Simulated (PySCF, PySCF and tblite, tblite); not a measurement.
# C₄H₇NOS₂: a path driven as rotation about a bond, and NMR exchange

How fast is rotation about a bond in C₄H₇NOS₂ (`CSSCOCC#N`), and when do the exchanging lines merge?

Programs: PySCF 2.14.0 with density-fitted response routines of our own, and tblite 0.8.0. All values are computed, except where a source is named. Atoms count from 0 throughout.

### Step 1. The starting structure

15 atoms, charge 0, multiplicity 1; geometry from: force field or distance geometry start.

Bonds of the start (Å): C0–H10 1.09, C0–H8 1.09, C0–H9 1.10, C0–S1 1.82, C3–H11 1.09, C3–H12 1.08, C3–O4 1.44, C5–C6 1.47, C5–H13 1.10, C5–H14 1.10, C6–N7 1.15, O4–C5 1.44, S1–S2 2.06, S2–C3 1.84.

### Step 2. GFN2-xTB relaxation, start minimum

The job: settings as JSON, then the geometry in Å.

```
{"job": {"xc": "GFN2-xTB", "basis": "xTB", "kind": "relax"}, "charge": 0, "multiplicity": 1}
C      3.342100    -0.243800    -0.624500
S      2.067300    -1.480900    -1.007500
S      0.792700    -1.282100     0.596400
C     -0.291900     0.092700     0.036000
O     -1.275900     0.415100     1.034300
C     -2.453600    -0.404600     0.952200
C     -3.355300     0.020700    -0.129700
N     -4.054100     0.342900    -0.987600
H      4.102700    -0.266900    -1.404300
H      2.890300     0.758800    -0.598300
H      3.812200    -0.459200     0.331900
H     -0.761900    -0.154400    -0.915600
H      0.325300     0.977400    -0.075000
H     -2.175100    -1.461700     0.854100
H     -2.969100    -0.285200     1.915800
```

Launch:

```console
$ OMP_NUM_THREADS=1 python ens_run.py task.json out
```

One launch serves the whole session.

Log:

```text
step      E/eV     max force
  0    -695.61073    1.606
  1    -695.65400    3.268
  2    -695.66658    1.601
  3    -695.70309    0.456
  4    -695.70766    0.213
  5    -695.71459    0.302
  6    -695.71728    0.207
  7    -695.71965    0.092
  8    -695.72082    0.096
  9    -695.72198    0.096
 10    -695.72319    0.096
 11    -695.72438    0.072
 12    -695.72518    0.066
 13    -695.72570    0.070
 14    -695.72620    0.068
 15    -695.72684    0.073
 16    -695.72755    0.077
 17    -695.72823    0.070
 18    -695.72882    0.072
 19    -695.72938    0.063
 20    -695.73000    0.079
 21    -695.73080    0.098
 22    -695.73184    0.103
 23    -695.73310    0.098
 24    -695.73447    0.101
 25    -695.73592    0.123
 26    -695.73752    0.113
 27    -695.73921    0.102
 28    -695.74086    0.112
 29    -695.74238    0.114
 30    -695.74385    0.104
 31    -695.74542    0.099
 32    -695.74708    0.118
 33    -695.74852    0.106
 34    -695.74950    0.069
 35    -695.75009    0.049
 36    -695.75054    0.059
 37    -695.75101    0.062
 38    -695.75156    0.065
 39    -695.75219    0.087
 40    -695.75282    0.089
 41    -695.75334    0.121
 42    -695.75379    0.072
 43    -695.75423    0.071
 44    -695.75473    0.050
 45    -695.75505    0.047
 46    -695.75536    0.045
 47    -695.75559    0.043
 48    -695.75584    0.049
 49    -695.75610    0.038
 50    -695.75635    0.036
 51    -695.75657    0.033
 52    -695.75681    0.043
 53    -695.75708    0.044
 54    -695.75734    0.041
 55    -695.75754    0.043
 56    -695.75771    0.038
 57    -695.75786    0.030
 58    -695.75803    0.037
 59    -695.75818    0.034
 60    -695.75829    0.027
 61    -695.75838    0.031
 62    -695.75849    0.043
 63    -695.75863    0.048
 64    -695.75879    0.042
 65    -695.75892    0.031
 66    -695.75899    0.023
 67    -695.75904    0.055
 68    -695.75909    0.031
 69    -695.75916    0.029
 70    -695.75925    0.035
 71    -695.75930    0.018
 72    -695.75938    0.034
 73    -695.75950    0.044
 74    -695.75963    0.044
 75    -695.75973    0.031
 76    -695.75980    0.037
 77    -695.75986    0.035
 78    -695.75991    0.021
 79    -695.75993    0.014
 80    -695.75995    0.010
 81    -695.75996    0.011
 82    -695.75998    0.016
 83    -695.76000    0.017
 84    -695.76002    0.014
 85    -695.76005    0.013
 86    -695.76008    0.015
 87    -695.76014    0.023
 88    -695.76024    0.033
 89    -695.76037    0.036
 90    -695.76048    0.027
 91    -695.76055    0.024
 92    -695.76063    0.028
 93    -695.76073    0.033
 94    -695.76091    0.033
 95    -695.76114    0.051
 96    -695.76140    0.056
 97    -695.76171    0.067
 98    -695.76208    0.064
 99    -695.76230    0.065
100    -695.76272    0.046
101    -695.76298    0.116
102    -695.76321    0.046
103    -695.76338    0.037
104    -695.76354    0.035
105    -695.76367    0.032
106    -695.76374    0.030
107    -695.76379    0.016
108    -695.76384    0.017
109    -695.76388    0.029
110    -695.76392    0.026
111    -695.76396    0.017
112    -695.76399    0.016
113    -695.76404    0.021
114    -695.76411    0.026
115    -695.76420    0.032
116    -695.76425    0.034
117    -695.76438    0.034
118    -695.76450    0.032
119    -695.76460    0.180
120    -695.76490    0.074
121    -695.76521    0.058
122    -695.76556    0.048
123    -695.76591    0.119
124    -695.76688    0.177
125    -695.76822    0.109
126    -695.76909    0.094
127    -695.76511    0.872
128    -695.77083    0.074
129    -695.77216    0.072
130    -695.77271    0.336
131    -695.77614    0.070
132    -695.77824    0.076
133    -695.77860    0.310
134    -695.78308    0.095
135    -695.78524    0.198
136    -695.78637    0.315
137    -695.79162    0.129
138    -695.79489    0.130
139    -695.79900    0.318
140    -695.80366    0.120
141    -695.80641    0.206
142    -695.80826    0.298
143    -695.81237    0.196
144    -695.81483    0.128
145    -695.81754    0.287
146    -695.82240    0.092
147    -695.82474    0.101
148    -695.82386    0.326
149    -695.82838    0.093
150    -695.82925    0.091
151    -695.83037    0.145
152    -695.83106    0.081
153    -695.83191    0.089
154    -695.83278    0.090
155    -695.83361    0.070
156    -695.83438    0.078
157    -695.83493    0.068
158    -695.83545    0.079
159    -695.83596    0.074
160    -695.83641    0.047
161    -695.83667    0.038
162    -695.83681    0.063
163    -695.83697    0.033
164    -695.83712    0.032
165    -695.83726    0.031
166    -695.83735    0.023
167    -695.83742    0.017
168    -695.83747    0.014
169    -695.83752    0.012
170    -695.83756    0.013
171    -695.83759    0.011
172    -695.83760    0.010
173    -695.83762    0.009
174    -695.83764    0.008
175    -695.83765    0.007
176    -695.83766    0.007
177    -695.83767    0.009
178    -695.83769    0.010
179    -695.83770    0.009
180    -695.83771    0.010
181    -695.83772    0.008
182    -695.83773    0.008
183    -695.83774    0.006
184    -695.83775    0.008
185    -695.83775    0.010
186    -695.83776    0.010
187    -695.83777    0.008
188    -695.83778    0.007
189    -695.83779    0.009
190    -695.83780    0.009
191    -695.83782    0.012
192    -695.83785    0.015
193    -695.83788    0.016
194    -695.83791    0.016
195    -695.83793    0.015
196    -695.83796    0.014
197    -695.83799    0.013
198    -695.83802    0.013
199    -695.83805    0.012
200    -695.83809    0.018
201    -695.83813    0.016
202    -695.83815    0.015
203    -695.83817    0.009
204    -695.83817    0.006
205    -695.83818    0.008
206    -695.83818    0.004
207    -695.83819    0.004
208    -695.83819    0.004
209    -695.83819    0.004
210    -695.83819    0.004
211    -695.83819    0.004
212    -695.83820    0.002
```

Gain 0.227 eV; displacement 1.28 Å root mean square.

### Step 3. Relaxed scan, rotation

The job: settings as JSON, then the geometry in Å.

```
{"job": {"xc": "GFN2-xTB", "basis": "xTB", "coordinate": [["t", [0, 1, 2, 3], 1.0]], "kind": "drive"}, "charge": 0, "multiplicity": 1}
C      2.572622    -0.668267    -1.059189
S      1.244504    -1.488285    -0.121439
S      1.012233    -0.256774     1.480111
C     -0.319484     0.907820     0.921859
O     -1.591335     0.526960     1.302211
C     -2.095243    -0.631905     0.661396
C     -2.183162    -0.480317    -0.779511
N     -2.216619    -0.324580    -1.910783
H      2.778594    -1.311248    -1.907896
H      2.233791     0.305165    -1.400250
H      3.451511    -0.576233    -0.429645
H     -0.213395     1.015582    -0.163592
H     -0.112354     1.850501     1.426944
H     -1.469615    -1.511207     0.883938
H     -3.096463    -0.788469     1.073935
```

Log:

```text
point  coordinate     E/eV
  0    106.900     -695.81924
  1    121.800     -695.77801
  2    136.700     -695.72081
  3    151.800     -695.67922
  4    166.900     -695.63820
  5    182.100     -695.61807
  6    197.300     -695.61743
  7    212.500     -695.63712
  8    227.600     -695.67257
  9    242.400     -695.70553
 10    257.000     -695.70319
 11    271.800     -695.69013
```

The highest point is number 6, 4.7 kcal/mol above the first.

### Step 4. Nudged elastic band, leg 1

The job, as its differences from that of step 3:

```diff
@@ -1,2 +1,2 @@
-{"job": {"xc": "GFN2-xTB", "basis": "xTB", "coordinate": [["t", [0, 1, 2, 3], 1.0]], "kind": "drive"}, "charge": 0, "multiplicity": 1}
+{"job": {"xc": "GFN2-xTB", "basis": "xTB", "kind": "neb"}, "charge": 0, "multiplicity": 1}
 C      2.572622    -0.668267    -1.059189
```

Log:

```text
image   E - E0 / eV
  0       0.0000
  1       0.0650
  2       0.1589
  3       0.2264
  4       0.1811
  5       0.1272
  6       0.1088
```

The highest point is number 3, 5.2 kcal/mol above the first.

### Step 5. Saddle search, leg 1

The job: settings as JSON, then the geometry in Å.

```
{"job": {"xc": "GFN2-xTB", "basis": "xTB", "kind": "saddle"}, "charge": 0, "multiplicity": 1}
C      2.822668    -0.768429    -0.942943
S      1.178793    -0.013308    -1.054917
S      1.127347     0.907488     0.822111
C     -0.640153     1.411931     0.892329
O     -1.476452     0.475329     1.466738
C     -1.831270    -0.629846     0.654227
C     -2.494074    -0.236507    -0.575915
N     -3.004536     0.104082    -1.539411
H      2.920708    -1.391327    -1.825946
H      3.586798     0.003351    -0.937994
H      2.879361    -1.370895    -0.041702
H     -0.940235     1.693781    -0.122572
H     -0.650220     2.282448     1.548912
H     -0.955457    -1.245552     0.396278
H     -2.523278    -1.222548     1.260805
```

Log:

```text
step      E/eV     max force
  0    -695.61180   0.0460
  1    -695.61547   0.1021
  2    -695.61436   0.0386
  3    -695.61607   0.0318
  4    -695.61614   0.1462
  5    -695.61650   0.0121
  6    -695.61699   0.0261
  7    -695.61721   0.0551
  8    -695.61714   0.0121
  9    -695.61730   0.0135
 10    -695.61735   0.0128
 11    -695.61737   0.0022
lowest wavenumbers (cm-1): -52.3 24.3 47.7 105.6 130.4 163.6
```

Point group C1; 1 imaginary mode, 52i cm⁻¹, carried by C0, S1, H10. It was not shown to link both ends.

### Step 6. Saddle search, leg 1

The job: settings as JSON, then the geometry in Å.

```
{"job": {"xc": "GFN2-xTB", "basis": "xTB", "kind": "saddle"}, "charge": 0, "multiplicity": 1}
C      2.756683    -0.802305    -0.926784
S      1.195468     0.105528    -1.084444
S      1.131688     0.970440     0.816527
C     -0.647560     1.440094     0.898661
O     -1.465529     0.478522     1.457458
C     -1.757531    -0.634877     0.630402
C     -2.485226    -0.259567    -0.568546
N     -3.037175     0.074801    -1.510884
H      2.848118    -1.393283    -1.831965
H      3.578321    -0.097043    -0.851019
H      2.719081    -1.445612    -0.052965
H     -0.950619     1.729901    -0.112996
H     -0.670613     2.298871     1.569159
H     -0.839000    -1.162020     0.329925
H     -2.376107    -1.303450     1.237469
```

Log:

```text
step      E/eV     max force
  0    -695.61743   0.0321
  1    -695.61714   0.0932
  2    -695.61759   0.0339
  3    -695.61762   0.0140
  4    -695.61738   0.0577
  5    -695.61754   0.0095
  6    -695.61749   0.0075
  7    -695.61733   0.0315
  8    -695.61744   0.0062
  9    -695.61739   0.0118
 10    -695.61737   0.0046
 11    -695.61737   0.0000
lowest wavenumbers (cm-1): -52.4 24.2 47.6 105.5 129.8 163.5
```

Point group C1; 1 imaginary mode, 52i cm⁻¹, carried by C0, S1, H10. It was not shown to link both ends.

### Step 7. Shieldings, start: PBE0/pcSseg-1 in methanol

The job: settings as JSON, then the geometry in Å.

```
{"job": {"kind": "nmr", "xc": "PBE0", "basis": "pcSseg-1", "solvent": "methanol", "pop": false}, "charge": 0, "multiplicity": 1}
C      2.572622    -0.668267    -1.059189
S      1.244504    -1.488285    -0.121439
S      1.012233    -0.256774     1.480111
C     -0.319484     0.907820     0.921859
O     -1.591335     0.526960     1.302211
C     -2.095243    -0.631905     0.661396
C     -2.183162    -0.480317    -0.779511
N     -2.216619    -0.324580    -1.910783
H      2.778594    -1.311248    -1.907896
H      2.233791     0.305165    -1.400250
H      3.451511    -0.576233    -0.429645
H     -0.213395     1.015582    -0.163592
H     -0.112354     1.850501     1.426944
H     -1.469615    -1.511207     0.883938
H     -3.096463    -0.788469     1.073935
```

Log:

```text
coarse grid: 14080 points
cycle   1  E = -1082.1611112616  dE =  1.022e+00  |g| = 6.088e-01  |ddm| = 3.632e+00
cycle   2  E = -1082.0264619127  dE =  1.346e-01  |g| = 1.026e+00  |ddm| = 1.116e+00
cycle   3  E = -1082.2302629020  dE = -2.038e-01  |g| = 1.407e-01  |ddm| = 7.180e-01
cycle   4  E = -1082.2335264833  dE = -3.264e-03  |g| = 7.013e-02  |ddm| = 1.189e-01
cycle   5  E = -1082.2344607497  dE = -9.343e-04  |g| = 1.127e-02  |ddm| = 4.870e-02
cycle   6  E = -1082.2344847469  dE = -2.400e-05  |g| = 3.686e-03  |ddm| = 1.275e-02
cycle   7  E = -1082.2344878752  dE = -3.128e-06  |g| = 8.374e-04  |ddm| = 3.698e-03
final grid: 128128 points
cycle   8  E = -1082.2958808287  dE = -2.615e-05  |g| = 1.207e-02  |ddm| = 2.756e-02
cycle   9  E = -1082.2958576099  dE =  2.322e-05  |g| = 1.643e-02  |ddm| = 1.901e-02
cycle  10  E = -1082.2959098369  dE = -5.223e-05  |g| = 1.297e-03  |ddm| = 1.073e-02
cycle  11  E = -1082.2959101640  dE = -3.271e-07  |g| = 2.427e-04  |ddm| = 1.192e-03
cycle  12  E = -1082.2959101746  dE = -1.061e-08  |g| = 1.395e-04  |ddm| = 2.868e-04
cycle  13  E = -1082.2959101780  dE = -3.425e-09  |g| = 5.685e-05  |ddm| = 1.159e-04
cycle  14  E = -1082.2959101787  dE = -7.069e-10  |g| = 1.063e-05  |ddm| = 4.323e-05
converged SCF energy = -1082.2959101787

GIAO shielding tensors (ppm)
atom      isotropic    diamagn.    paramagn.     s11        s22        s33       span
  0 C      157.168     252.346     -95.178    125.452    157.696    188.356     62.904
  1 S      471.534    1058.448    -586.915    321.795    365.076    727.730    405.935
  2 S      426.613    1057.588    -630.974    315.310    391.394    573.136    257.827
  3 C       98.274     251.944    -153.671     67.203    101.825    125.793     58.591
  4 O      276.994     394.063    -117.069    220.777    288.216    321.989    101.212
  5 C      132.577     246.545    -113.967    105.779    121.369    170.584     64.806
  6 C       63.146     263.107    -199.961    -53.997    -47.180    290.615    344.611
  7 N      -29.643     341.412    -371.055   -204.179   -170.344    285.594    489.773
  8 H       29.532      29.320       0.212     24.380     25.798     38.417     14.038
  9 H       28.999      31.543      -2.543     23.724     28.326     34.947     11.223
 10 H       29.144      29.398      -0.254     24.284     27.024     36.125     11.841
 11 H       26.625      33.230      -6.604     21.244     29.034     29.599      8.355
 12 H       26.003      30.236      -4.233     19.849     26.788     31.370     11.521
 13 H       26.787      28.796      -2.009     24.002     27.220     29.138      5.136
 14 H       26.856      24.221       2.636     21.770     25.586     33.214     11.444
```

It took 28 s on 1 thread of Intel Xeon Platinum 8488C, shared host; peak memory 0.9 GiB.

In short: HOMO -6.96 eV, LUMO -0.43 eV; dipole 2.02 D.

### Step 8. Shieldings, saddle of leg 1: PBE0/pcSseg-1 in methanol

The job: settings as JSON, then the geometry in Å.

```
{"job": {"kind": "nmr", "xc": "PBE0", "basis": "pcSseg-1", "solvent": "methanol", "pop": false}, "charge": 0, "multiplicity": 1}
C      2.795218    -0.777792    -0.948730
S      1.186756     0.046930    -1.067841
S      1.108993     0.859646     0.858467
C     -0.639427     1.433741     0.881487
O     -1.521707     0.536074     1.448582
C     -1.813048    -0.611533     0.670719
C     -2.490835    -0.288327    -0.572096
N     -3.013646     0.001283    -1.545441
H      2.953987    -1.257442    -1.908941
H      3.567188    -0.037623    -0.761865
H      2.769203    -1.516938    -0.153751
H     -0.897901     1.703512    -0.148207
H     -0.638076     2.315298     1.522373
H     -0.897560    -1.175531     0.435347
H     -2.469145    -1.231295     1.289897
```

Log:

```text
coarse grid: 14080 points
cycle   1  E = -1082.1510715898  dE =  1.002e+00  |g| = 6.111e-01  |ddm| = 3.620e+00
cycle   2  E = -1082.0168138572  dE =  1.343e-01  |g| = 1.027e+00  |ddm| = 1.110e+00
cycle   3  E = -1082.2207841063  dE = -2.040e-01  |g| = 1.409e-01  |ddm| = 7.132e-01
cycle   4  E = -1082.2240257180  dE = -3.242e-03  |g| = 7.096e-02  |ddm| = 1.192e-01
cycle   5  E = -1082.2249829276  dE = -9.572e-04  |g| = 1.093e-02  |ddm| = 4.855e-02
cycle   6  E = -1082.2250052247  dE = -2.230e-05  |g| = 3.610e-03  |ddm| = 1.253e-02
cycle   7  E = -1082.2250081825  dE = -2.958e-06  |g| = 9.214e-04  |ddm| = 3.798e-03
final grid: 128128 points
cycle   8  E = -1082.2866978485  dE = -2.671e-05  |g| = 1.181e-02  |ddm| = 2.728e-02
cycle   9  E = -1082.2866769613  dE =  2.089e-05  |g| = 1.598e-02  |ddm| = 1.762e-02
cycle  10  E = -1082.2867250453  dE = -4.808e-05  |g| = 1.346e-03  |ddm| = 1.008e-02
cycle  11  E = -1082.2867254012  dE = -3.559e-07  |g| = 2.068e-04  |ddm| = 1.222e-03
cycle  12  E = -1082.2867254094  dE = -8.171e-09  |g| = 1.156e-04  |ddm| = 2.532e-04
cycle  13  E = -1082.2867254117  dE = -2.249e-09  |g| = 5.455e-05  |ddm| = 1.014e-04
cycle  14  E = -1082.2867254123  dE = -6.360e-10  |g| = 1.024e-05  |ddm| = 3.811e-05
converged SCF energy = -1082.2867254123

GIAO shielding tensors (ppm)
atom      isotropic    diamagn.    paramagn.     s11        s22        s33       span
  0 C      164.689     251.466     -86.776    145.606    161.062    187.399     41.793
  1 S      481.885    1059.140    -577.255    269.941    395.157    780.558    510.617
  2 S      444.492    1057.698    -613.206    256.433    389.371    687.671    431.238
  3 C      107.048     250.117    -143.069     66.084    113.320    141.740     75.656
  4 O      275.488     393.656    -118.169    233.321    279.893    313.249     79.927
  5 C      130.994     247.479    -116.485    105.682    116.096    171.205     65.523
  6 C       62.645     262.412    -199.766    -54.329    -48.276    290.540    344.869
  7 N      -27.396     341.087    -368.483   -202.908   -169.922    290.642    493.550
  8 H       29.295      28.728       0.568     24.049     25.690     38.147     14.098
  9 H       29.172      28.934       0.238     23.524     26.946     37.047     13.523
 10 H       29.072      30.127      -1.055     23.431     27.562     36.223     12.792
 11 H       26.733      31.812      -5.079     21.345     27.839     31.015      9.670
 12 H       26.187      28.889      -2.702     19.180     27.011     32.370     13.190
 13 H       26.522      29.603      -3.080     23.104     27.084     29.378      6.274
 14 H       26.849      25.049       1.800     21.960     25.592     32.995     11.035
```

Wall time 26 s (1 thread of Intel Xeon Platinum 8488C, shared host); peak memory 0.91 GiB.

In short: HOMO -6.13 eV, LUMO -0.99 eV; dipole 4.07 D.

(Continued in part 2 of 2.)
